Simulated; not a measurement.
**AlBrH2: search for lower mean-field states**

The task is a search for lower mean-field states, for AlBrH2.

All numbers are computed with the Python package of the program. Level of theory: PBE/def2-TZVP.

## 1. The structure

Bond lengths: Al1–Br2 2.336 Å, Al1–H3 1.579 Å, Al1–H4 1.631 Å. Angles: Br2–Al1–H3 124.5°, Br2–Al1–H4 117.0°, H3–Al1–H4 118.5°.

No structure file is read: the coordinates are typed or built in the script.

## 2. The script

Input file run_states.py:

```python
'''Does a wider search find a lower mean-field state of AlBrH2?'''

from dataclasses import dataclass

import dft as az
import numpy as np


@dataclass
class Settings:
    basis_set: str = 'def2-TZVP'
    functional: str = 'PBE'


cfg = Settings()

geometry_ang = [
    ('Al', (-0.1204, -0.101, -0.0878)),
    ('Br', (1.764, 0.559, 1.1252)),
    ('H', (-0.6407, -1.5881, -0.1929)),
    ('H', (-0.9475, 1.0699, -0.8648)),
]
albrh2 = az.Crystal.molecule()
for symbol, xyz in geometry_ang:
    albrh2 = albrh2.atom(symbol, xyz)
symbols = [site.symbol for site in albrh2.cartesian_sites]

start = np.array([site.position_ang for site in albrh2.cartesian_sites])
for factor in [1.0, 1.25, 1.6]:
    xyz = (start - start.mean(axis=0)) * factor
    scaled = az.Crystal.molecule()
    for symbol, place in zip(symbols, xyz):
        scaled = scaled.atom(symbol, place.tolist())
    calculation = scaled.calculation().basis(gaussian=cfg.basis_set).functional(cfg.functional).spin('collinear')
    for search in ('off', 'standard'):
        try:
            r = calculation.scf(lower_state_search=search).run(threads=1, backend='cpu').report
        except az.DftError as error:
            print(f'x{factor} search {search}: {type(error).__name__}')
            continue
        state = r['mean_field']['state']
        print(f'all distances x{factor}, search {search:8s} E = {r["free_energy_ev"]:.5f} eV  <S^2> = {abs(state["spin_squared"]):.3f}  other states met: {len(r["mean_field"]["others"])}')
```

## 3. The input behind the calls

The engine receives this input (first run):

```yaml
crystal:
  periodic: [false, false, false]
  atoms:
    - { symbol: Al, position_ang: [-0.13424999999999998, -0.08595, -0.08272499999999998] }
    - { symbol: Br, position_ang: [1.75015, 0.5740500000000001, 1.130275] }
    - { symbol: H, position_ang: [-0.65455, -1.57305, -0.18782499999999996] }
    - { symbol: H, position_ang: [-0.9613499999999999, 1.08495, -0.859725] }
basis:
  gaussian:
    orbitals: def2-TZVP
hamiltonian:
  xc: pbe
magnetization:
  spin_polarized: true
scf:
  lower_state_search: "off"
```

## 4. Running it

On the command line:

```bash
> python run_states.py
```

Standard output:

```text
all distances x1.0, search off      E = -76662.82231 eV  <S^2> = 0.000  other states met: 0
all distances x1.0, search standard E = -76662.82231 eV  <S^2> = 0.000  other states met: 0
all distances x1.25, search off      E = -76660.23644 eV  <S^2> = 0.000  other states met: 0
all distances x1.25, search standard E = -76660.23644 eV  <S^2> = 0.000  other states met: 0
all distances x1.6, search off      E = -76656.15798 eV  <S^2> = 0.000  other states met: 0
all distances x1.6, search standard E = -76656.30652 eV  <S^2> = 0.703  other states met: 14
```

Run time: 28 s. Hardware: 1 thread of Arm Neoverse V1, shared host; peak memory 0.24 GiB.

## 5. Inputs of later runs

The engine's inputs for some of the other runs:

Run 2, against run 1:

```diff
@@ -16 +16 @@
-  lower_state_search: "off"
+  lower_state_search: standard
```

Run 3, against run 1:

```diff
@@ -4,4 +4,4 @@
-    - { symbol: Al, position_ang: [-0.13424999999999998, -0.08595, -0.08272499999999998] }
-    - { symbol: Br, position_ang: [1.75015, 0.5740500000000001, 1.130275] }
-    - { symbol: H, position_ang: [-0.65455, -1.57305, -0.18782499999999996] }
-    - { symbol: H, position_ang: [-0.9613499999999999, 1.08495, -0.859725] }
+    - { symbol: Al, position_ang: [-0.16781249999999998, -0.10743749999999999, -0.10340624999999998] }
+    - { symbol: Br, position_ang: [2.1876875, 0.7175625000000001, 1.41284375] }
+    - { symbol: H, position_ang: [-0.8181875, -1.9663125000000001, -0.23478124999999994] }
+    - { symbol: H, position_ang: [-1.2016874999999998, 1.3561875, -1.0746562499999999] }
```

Run 6, against run 1:

```diff
@@ -4,4 +4,4 @@
-    - { symbol: Al, position_ang: [-0.13424999999999998, -0.08595, -0.08272499999999998] }
-    - { symbol: Br, position_ang: [1.75015, 0.5740500000000001, 1.130275] }
-    - { symbol: H, position_ang: [-0.65455, -1.57305, -0.18782499999999996] }
-    - { symbol: H, position_ang: [-0.9613499999999999, 1.08495, -0.859725] }
+    - { symbol: Al, position_ang: [-0.2148, -0.13752, -0.13235999999999998] }
+    - { symbol: Br, position_ang: [2.8002400000000005, 0.9184800000000002, 1.80844] }
+    - { symbol: H, position_ang: [-1.04728, -2.5168800000000005, -0.30051999999999995] }
+    - { symbol: H, position_ang: [-1.53816, 1.7359200000000001, -1.3755600000000001] }
@@ -16 +16 @@
-  lower_state_search: "off"
+  lower_state_search: standard
```

Lines on the test bed's own set-up are left out of the output.

## 6. The engine's runs

The 6 runs, in the order started:

```csv
run,search,energy from run 1 (eV),<S²>,SCF cycles,CPU time (s)
1,off,0.0000,0.00,17,1.5
2,standard,0.0000,0.00,15,2.8
3,off,2.5859,0.00,18,1.5
4,standard,2.5859,0.00,16,2.4
5,off,6.6643,0.00,16,2.2
6,standard,6.5158,0.70,148,17
```

## 7. Outcome

| quantity | value |
| --- | --- |
| lower state found by the search | 0.149 eV lower at distances × 1.6 |
| runs compared | 6 |

Where bonds are stretched, a single start can end above the lowest mean-field state, which breaks spin symmetry. The dearest, run 6, took some 11 times as long as run 1. Reading the output:
- The count of other states can hold repeated and symmetry-equivalent ends of the search; scaling all distances is a test, and for more than two atoms no physical path.
- The structure is a rough, unrelaxed start.
